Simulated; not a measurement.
**3 C2H6 + 3 CH3Cl in a periodic box: molecular dynamics**

The plan is to see how the packed molecules move, order and perhaps react. The start is relaxed first. Runs: 300 steps of 0.5 fs under a Langevin thermostat at 300 K; 200 steps of 0.5 fs under a Nosé-Hoover thermostat at 300 K. The molecules were packed at random to 0.661 g/cm³.

Program: an electronic-structure code. Level of theory: DFT PBE, plane waves, PAW, scalar-relativistic, no spin polarisation. These are calculated values, not measurements.

1 further run of the same task is left out (set aside as unsound or not needed).

### Step 1. The starting structure

The cell holds 39 atoms (C9H27Cl3): a = 8.468 Å, b = 8.468 Å, c = 8.468 Å, α = 90.00°, β = 90.00°, γ = 90.00°.

Its coordinates follow in the input file.

### Step 2. Preparing the start

Contents of input.yaml:

```yaml
accuracy: low
crystal:
  lattice:
    - [8.46793, 0.0, 0.0]
    - [0.0, 8.46793, 0.0]
    - [0.0, 0.0, 8.46793]
  atoms:
    - { symbol: C, position: [0.3246615, 0.0675425, 0.7297025] }
    - { symbol: C, position: [0.3292929, 0.1942797, 0.6019357] }
    - { symbol: H, position: [0.3091037, 0.1197815, 0.8466846] }
    - { symbol: H, position: [0.2272094, -0.0147948, 0.7102242] }
    - { symbol: H, position: [0.434071, -0.0008827, 0.7315228] }
    - { symbol: H, position: [0.3448507, 0.1420407, 0.4849537] }
    - { symbol: H, position: [0.2198834, 0.2627049, 0.6001155] }
    - { symbol: H, position: [0.426745, 0.276617, 0.621414] }
    - { symbol: C, position: [0.7608223, 0.2016834, 0.1789078] }
    - { symbol: C, position: [0.8473409, 0.1577821, 0.3305499] }
    - { symbol: H, position: [0.6329872, 0.1917729, 0.1935947] }
    - { symbol: H, position: [0.786983, 0.323071, 0.1437449] }
    - { symbol: H, position: [0.7952387, 0.1243344, 0.0814993] }
    - { symbol: H, position: [0.975176, 0.1676926, 0.3158629] }
    - { symbol: H, position: [0.8129245, 0.2351311, 0.4279584] }
    - { symbol: H, position: [0.8211802, 0.0363945, 0.3657127] }
    - { symbol: C, position: [0.0357977, 0.5635142, 0.9512668] }
    - { symbol: C, position: [-0.0311846, 0.7023912, 0.8583439] }
    - { symbol: H, position: [0.1151817, 0.6038413, 1.0446887] }
    - { symbol: H, position: [-0.0583, 0.4947533, 1.0067044] }
    - { symbol: H, position: [0.1025822, 0.4839872, 0.8746442] }
    - { symbol: H, position: [-0.1105687, 0.6620642, 0.764922] }
    - { symbol: H, position: [-0.0979692, 0.7819183, 0.9349666] }
    - { symbol: H, position: [0.062913, 0.7711522, 0.8029063] }
    - { symbol: C, position: [0.2144636, 0.7127063, 0.4863874] }
    - { symbol: Cl, position: [0.3464614, 0.6766303, 0.6455389] }
    - { symbol: H, position: [0.1719989, 0.8337428, 0.4940833] }
    - { symbol: H, position: [0.2770104, 0.6950093, 0.3755407] }
    - { symbol: H, position: [0.115757, 0.6308557, 0.4947395] }
    - { symbol: C, position: [0.6947778, 0.2215403, 0.8085406] }
    - { symbol: Cl, position: [0.8269951, 0.1195469, 0.681379] }
    - { symbol: H, position: [0.7519904, 0.2398389, 0.9221371] }
    - { symbol: H, position: [0.664998, 0.3347566, 0.7555547] }
    - { symbol: H, position: [0.5885897, 0.1507777, 0.8236737] }
    - { symbol: C, position: [0.4344293, 0.8729864, 0.2576725] }
    - { symbol: Cl, position: [0.3692492, 0.9242559, 0.0648588] }
    - { symbol: H, position: [0.5375545, 0.9438158, 0.2870098] }
    - { symbol: H, position: [0.3397236, 0.8964551, 0.3412926] }
    - { symbol: H, position: [0.4648343, 0.7481496, 0.2595646] }
basis:
  ecutwfc: 420.0
kpoints:
  mp_grid: { grid: [1, 1, 1] }
hamiltonian:
  xc: pbe
scf:
  occupations: { method: fermi_dirac, width: 0.02 }
  lower_state_search: "off"
relax:
  f_tol: 0.3
  max_steps: 15
  adjacent_minimum: "off"
```

Run with:

```sh
> dft run input.yaml --threads 1 --pin off --max-ram 3072MiB --backend cpu --events-out ev --progress --plain --runs-dir out
```

Log, shortened:

```text
Warning: RAYON_NUM_THREADS=1 ignored (pool sized by the plan → 1); use --threads N
[...]
Pseudopotentials: kind: paw
Pseudopotential: C, paw, valence charge 4, recommended cutoff 420 eV (normal), C.paw
Pseudopotential: H, paw, valence charge 1, recommended cutoff 420 eV (normal), H.paw
Pseudopotential: Cl, paw, valence charge 7, recommended cutoff 420 eV (normal), Cl.paw
Functional definition: PBE
[...]
Crystal: 39 atoms, lattice volume = 607.200 Å³
Basis set: ecut = 420 eV, 11837 PW (Γ), exchange–correlation on 120×120×120 points (8 copies of the dense FFT grid, shifted against one another)
Bands: 81, of which v1, the nominal top of the filled ones, is band 42 counted from 1 (41 counted from 0)
Symmetry: 1 space group operations
[...]
SCF iter   1: F=—  HF=-5933.540553 eV  |F-HF|=—  |Δ(HF+E_count)|=         —  Δρ=3.27e-3  dr2=1.81e-1  ethr=1.77e-3  ⟨swp⟩=6.0  Hψ=395  notcnv=0  defer=13
[...]
relax step   1: F+E_penalty+E_count = -5933.48918094 eV  Δ(F+E_penalty+E_count) = +0.000e0 eV  max|allowed force component| = 6.754e-1 eV/Å  Δτ_max = 0.0000 Å  (6 SCF iters, dr2 threshold 1.00e-4 eV, accepted)
[...]
relax step   2: F+E_penalty+E_count = -5933.84926433 eV  Δ(F+E_penalty+E_count) = -3.601e-1 eV  max|allowed force component| = 3.174e-1 eV/Å  Δτ_max = 0.1946 Å  (7 SCF iters, accepted)
[...]
relax step   3: F+E_penalty+E_count = -5934.07386780 eV  Δ(F+E_penalty+E_count) = -2.246e-1 eV  max|allowed force component| = 5.141e-1 eV/Å  Δτ_max = 0.1949 Å  (8 SCF iters, accepted)
[...]
SCF iter   7: F=—  HF=-5934.271330 eV  |F-HF|=—  |Δ(HF+E_count)|=   1.81e-8  Δρ=1.01e-5  dr2=7.66e-7  ethr=5.99e-9  ⟨swp⟩=2.0  Hψ=82  notcnv=0  defer=35
```

### Step 3. The output, continued: start relaxed

Output, continued:

```text
SCF iter   8: F=-5934.271330 eV  HF=-5934.271330 eV  |F-HF|=4.58e-8  |Δ(HF+E_count)|=   1.94e-7  Δρ=3.23e-6  dr2=6.83e-8  ethr=1.19e-10  ⟨swp⟩=3.0  Hψ=254  notcnv=0
SCF 4 converged in 8 iterations: F = -5934.271330 eV  dr2 = 6.83e-8
relax step   4: F+E_penalty+E_count = -5934.27133002 eV  Δ(F+E_penalty+E_count) = -1.975e-1 eV  max|allowed force component| = 6.524e-1 eV/Å  Δτ_max = 0.1933 Å  (8 SCF iters, accepted)
iter 1 solved again at ethr=1.37e-3 eV; its pass at ethr=3.10e-3 eV (dr2=1.15e0 eV) is discarded
SCF iter   1: F=—  HF=-5934.684577 eV  |F-HF|=—  |Δ(HF+E_count)|=         —  Δρ=2.05e-2  dr2=1.25e0  ethr=1.37e-3  ⟨swp⟩=1.0  Hψ=313  notcnv=0  defer=34
preconditioner: auto → Resta (q_TF=auto, 1.962 Å⁻¹)  ε∞=2.0  [insulator: Δε(μ)=5.439 eV  Ē_g=14.013 eV  σ=0.020 eV  W_gap=1.00  n_scr=80 (ndim 8)  ℏωp=13.8 eV  f_vac=0.350  D(μ)=0.00/eV (n_scr^D=0)  ε∞_Penn≈2.0]
SCF iter   2: F=—  HF=-5934.435474 eV  |F-HF|=—  |Δ(HF+E_count)|=   2.49e-1  Δρ=9.36e-3  dr2=2.22e-1  ethr=1.37e-3  ⟨swp⟩=2.0  Hψ=80  notcnv=0  defer=34
SCF iter   3: F=—  HF=-5934.411922 eV  |F-HF|=—  |Δ(HF+E_count)|=   2.36e-2  Δρ=1.41e-3  dr2=9.07e-3  ethr=2.64e-4  ⟨swp⟩=2.0  Hψ=88  notcnv=0  defer=35
SCF iter   4: F=—  HF=-5934.410470 eV  |F-HF|=—  |Δ(HF+E_count)|=   1.45e-3  Δρ=4.33e-4  dr2=8.42e-4  ethr=1.08e-5  ⟨swp⟩=2.0  Hψ=120  notcnv=0  defer=35
SCF iter   5: F=-5934.410448 eV  HF=-5934.410456 eV  |F-HF|=7.89e-6  |Δ(HF+E_count)|=   1.43e-5  Δρ=8.74e-5  dr2=5.48e-5  ethr=1.19e-7  ⟨swp⟩=3.0  Hψ=250  notcnv=0
SCF 5 converged in 5 iterations: F = -5934.410448 eV  dr2 = 5.48e-5
relax step   5: F+E_penalty+E_count = -5934.41044795 eV  Δ(F+E_penalty+E_count) = -1.391e-1 eV  max|allowed force component| = 3.390e-1 eV/Å  Δτ_max = 0.2000 Å  (5 SCF iters, dr2 threshold 1.00e-4 eV, accepted)
iter 1 solved again at ethr=1.04e-3 eV; its pass at ethr=3.10e-3 eV (dr2=8.76e-1 eV) is discarded
SCF iter   1: F=—  HF=-5934.677424 eV  |F-HF|=—  |Δ(HF+E_count)|=         —  Δρ=1.81e-2  dr2=9.55e-1  ethr=1.04e-3  ⟨swp⟩=1.0  Hψ=309  notcnv=0  defer=35
preconditioner: auto → Resta (q_TF=auto, 1.962 Å⁻¹)  ε∞=2.0  [insulator: Δε(μ)=5.502 eV  Ē_g=14.013 eV  σ=0.020 eV  W_gap=1.00  n_scr=80 (ndim 8)  ℏωp=13.8 eV  f_vac=0.346  D(μ)=0.00/eV (n_scr^D=0)  ε∞_Penn≈2.0]
SCF iter   2: F=—  HF=-5934.495992 eV  |F-HF|=—  |Δ(HF+E_count)|=   1.81e-1  Δρ=8.35e-3  dr2=1.74e-1  ethr=1.04e-3  ⟨swp⟩=2.0  Hψ=79  notcnv=0  defer=35
SCF iter   3: F=—  HF=-5934.480299 eV  |F-HF|=—  |Δ(HF+E_count)|=   1.57e-2  Δρ=1.20e-3  dr2=6.40e-3  ethr=2.07e-4  ⟨swp⟩=2.0  Hψ=85  notcnv=0  defer=35
SCF iter   4: F=—  HF=-5934.479546 eV  |F-HF|=—  |Δ(HF+E_count)|=   7.53e-4  Δρ=3.70e-4  dr2=7.14e-4  ethr=7.62e-6  ⟨swp⟩=2.0  Hψ=90  notcnv=0  defer=35
SCF iter   5: F=—  HF=-5934.479503 eV  |F-HF|=—  |Δ(HF+E_count)|=   4.27e-5  Δρ=8.09e-5  dr2=4.71e-5  ethr=8.50e-7  ⟨swp⟩=2.0  Hψ=81  notcnv=0  defer=35
SCF iter   6: F=—  HF=-5934.479442 eV  |F-HF|=—  |Δ(HF+E_count)|=   6.16e-5  Δρ=2.09e-5  dr2=4.31e-6  ethr=5.61e-8  ⟨swp⟩=2.0  Hψ=108  notcnv=0  defer=35
SCF iter   7: F=—  HF=-5934.479442 eV  |F-HF|=—  |Δ(HF+E_count)|=   4.43e-7  Δρ=1.01e-5  dr2=7.85e-7  ethr=5.14e-9  ⟨swp⟩=2.0  Hψ=85  notcnv=0  defer=35
SCF iter   8: F=-5934.479442 eV  HF=-5934.479442 eV  |F-HF|=3.30e-8  |Δ(HF+E_count)|=   1.74e-7  Δρ=2.65e-6  dr2=4.81e-8  ethr=1.19e-10  ⟨swp⟩=3.0  Hψ=253  notcnv=0
SCF 6 converged in 8 iterations: F = -5934.479442 eV  dr2 = 4.81e-8
relax step   6: F+E_penalty+E_count = -5934.47944195 eV  Δ(F+E_penalty+E_count) = -6.899e-2 eV  max|allowed force component| = 1.042e-1 eV/Å  Δτ_max = 0.2000 Å  (8 SCF iters, accepted)
SCF converged after 8 iterations
Free energy (F): -5934.479442 eV
Harris-Foulkes:  -5934.479442 eV  (|F-HF|=3.30e-8)
Internal energy: -5934.479442 eV  (E = F + TS)
E sigma→0 (E₀):  -5934.479442 eV
Fermi energy:    -1.052168 eV
--- Per-component energies (eV) ---
  E_band       = -717.467870
  E_kinetic    = 1674.380633
  E_local      = -5098.100342  (includes V_loc(G=0)·N_el)
  E_nonlocal   = 374.832021
  E_hartree    = 1807.722654
  E_xc         = -995.909045
  E_vxc        = -1212.723187  (∫ρ·V_xc dr)
  E_paw        = -2887.572226  (= ΣΔE_a)
  E_vpaw       = -71.262365  (= ΣTr[D̂ρ^β])
  E_aug_tail   = -0.037399  (compensation charges beyond the density's cutoff)
  E_ewald      = -809.795739
  E_smearing   = -0.000000  (= −TS)
  E_closure    = 0.000000  (closes the sum)
  Σ components = -5934.479442   (vs F -5934.479442, Δ=0.00e0)
--- Forces (eV/Å), atoms counted from 1 ---
  atom   1  C     -0.03524582     0.03359938    -0.02613411
  atom   2  C      0.01750286    -0.00974464     0.00464239
  atom   3  H     -0.00441702     0.00013167    -0.00413736
  atom   4  H     -0.00653840    -0.00015124    -0.00511086
  atom   5  H      0.01408220    -0.00066502    -0.01458760
  atom   6  H     -0.01231919    -0.00715954    -0.01463416
  atom   7  H     -0.02767951    -0.00687913     0.01067462
  atom   8  H     -0.00715912    -0.00123139    -0.00947552
  atom   9  C      0.01560924     0.02604019     0.03758558
  atom  10  C     -0.00109418    -0.00261032    -0.02794425
  atom  11  H     -0.02648188    -0.01335874     0.02004718
  atom  12  H      0.00299449    -0.00778077    -0.00030597
  atom  13  H      0.02017823     0.00931070     0.01015163
  atom  14  H      0.02467401    -0.00292223     0.00367621
  atom  15  H     -0.00466810    -0.00149472    -0.00692116
  atom  16  H     -0.01114181    -0.01588936    -0.01315726
  atom  17  C     -0.00970876    -0.00962811    -0.00808373
  atom  18  C      0.01769545    -0.00223786     0.01994235
  atom  19  H      0.00994798     0.00683501     0.00651492
  atom  20  H      0.01843689     0.02005107    -0.01247381
  atom  21  H     -0.00757682     0.01241256     0.01388196
  atom  22  H     -0.00746272    -0.00354138    -0.01035622
  atom  23  H     -0.00230888    -0.01062277     0.00989374
  atom  24  H     -0.01393724    -0.01480434     0.00512296
  atom  25  C     -0.01237766     0.00076059    -0.00027862
  atom  26  Cl    -0.02323092     0.01629201    -0.02205801
  atom  27  H      0.00046812    -0.02058683     0.00552909
  atom  28  H     -0.00652491    -0.01687611     0.00816200
  atom  29  H      0.01750358    -0.00236084     0.00778849
  atom  30  C     -0.01124416    -0.03541054     0.10415749
  atom  31  Cl    -0.06416202     0.09291476     0.04162611
  atom  32  H     -0.00008103     0.01632970    -0.04000949
  atom  33  H      0.04740151    -0.02651535    -0.07053807
  atom  34  H      0.02789934     0.00493743    -0.03003136
  atom  35  C      0.05870444     0.06951194     0.07749935
  atom  36  Cl    -0.00591255    -0.00326624     0.01756430
  atom  37  H     -0.09803102    -0.07397071    -0.00738323
  atom  38  H      0.08975687    -0.04855567    -0.09410391
  atom  39  H      0.01651637     0.02910435     0.01320268
  max |Σ_I F_I| component: 6.79e-5 eV/Å
--- Relaxed structure (6 steps of the walk, 6 accepted, 0 SCFs on fresh bases) ---
  F+E_penalty+E_count = -5934.47944195 eV   max|allowed force component| = 1.042e-1 eV/Å
  atoms:
    - { symbol: C, position: [0.29897575285468353, 0.0842729393071827, 0.7053726482817066] }
    - { symbol: C, position: [0.29354285796369817, 0.21070802806843913, 0.5770492141639165] }
    - { symbol: H, position: [0.2950005419453879, 0.13665618144596667, 0.8239369799787759] }
    - { symbol: H, position: [0.1975431486415326, 0.003723193325704072, 0.6969119837019387] }
    - { symbol: H, position: [0.4059536417408249, 0.011437904256158404, 0.6978993850783831] }
    - { symbol: H, position: [0.3010295937503265, 0.15930276059753648, 0.4580971715120187] }
    - { symbol: H, position: [0.18321852624755597, 0.2785261939894784, 0.5830234311744704] }
    - { symbol: H, position: [0.3909841036468884, 0.29536559671298185, 0.5888836533020448] }
    - { symbol: C, position: [0.7780376296780841, 0.20515097330108512, 0.19498035077235573] }
    - { symbol: C, position: [0.8633273529710357, 0.15211812886494322, 0.3443185586908529] }
    - { symbol: H, position: [0.6490629900603738, 0.19841235325050416, 0.2072370074436284] }
    - { symbol: H, position: [0.8069861123386752, 0.32858268892311854, 0.16709575945060096] }
    - { symbol: H, position: [0.8118910943197535, 0.13300531960135162, 0.09234925740819869] }
    - { symbol: H, position: [0.9919298222726399, 0.16049710532000078, 0.33028008663167524] }
    - { symbol: H, position: [0.8309295758692016, 0.22439563049813982, 0.4471636553265293] }
    - { symbol: H, position: [0.8360991238710986, 0.029131962693608942, 0.3753245515615172] }
    - { symbol: C, position: [0.0370323460298968, 0.5638337729251819, 0.9606182527608028] }
    - { symbol: C, position: [-0.04139751170015287, 0.7009268897831755, 0.8736733103299065] }
    - { symbol: H, position: [0.11523882789659522, 0.6069706535367242, 1.054659958626197] }
    - { symbol: H, position: [-0.05057613677229727, 0.485102721925824, 1.015134901087776] }
    - { symbol: H, position: [0.1093601389673645, 0.4916344081652623, 0.8806109894349738] }
    - { symbol: H, position: [-0.11870076521292272, 0.6592454521758356, 0.7781040296962006] }
    - { symbol: H, position: [-0.11425858012433811, 0.7734504899012714, 0.9527411929877314] }
    - { symbol: H, position: [0.04736442600007928, 0.7796103332484584, 0.8211315890615608] }
    - { symbol: C, position: [0.18972250608249464, 0.6655032735562028, 0.4891542927634075] }
    - { symbol: Cl, position: [0.3556827966572042, 0.6452651636990676, 0.6189967148692053] }
    - { symbol: H, position: [0.1523106311046262, 0.7892098222984367, 0.4900475548605803] }
    - { symbol: H, position: [0.22552653444172657, 0.6302507846620826, 0.3701994370048705] }
    - { symbol: H, position: [0.0945739908820499, 0.5895793725115909, 0.5322096747861353] }
    - { symbol: C, position: [0.6970959073754976, 0.25715078009571657, 0.7889513149877971] }
    - { symbol: Cl, position: [0.8605871011514031, 0.12432179086385889, 0.7661329165891484] }
    - { symbol: H, position: [0.7179778771156157, 0.3282287791973143, 0.894623047707658] }
    - { symbol: H, position: [0.6885115984569031, 0.3329744049560181, 0.6848639660685687] }
    - { symbol: H, position: [0.5898408471964941, 0.18663535574879095, 0.8032233325461028] }
    - { symbol: C, position: [0.4831651570040541, 0.8631356920381908, 0.26253815895084615] }
    - { symbol: Cl, position: [0.38610122770262745, 0.8930135445685378, 0.07709196252756531] }
    - { symbol: H, position: [0.5970357219738491, 0.9246959940075122, 0.2596654244948806] }
    - { symbol: H, position: [0.40866390779370354, 0.9115129175412905, 0.35678248201835283] }
    - { symbol: H, position: [0.5003852818057657, 0.736300942437456, 0.2797215013611197] }
```

Run time: 18 s. Hardware: 1 thread of Arm Neoverse V2, shared host; peak memory 0.51 GiB.

The steps of the relaxation:

```csv
step,energy from step 1 (eV/cell),largest force component (eV/Å)
1,0.0000,0.6754
2,-0.3601,0.3174
3,-0.5847,0.5141
4,-0.7821,0.6524
5,-0.9213,0.3390
6,-0.9903,0.1042
```

Step 1 is the start.

Largest move: H32, 0.84 Å.

(Part 1 of 3 ends here.)
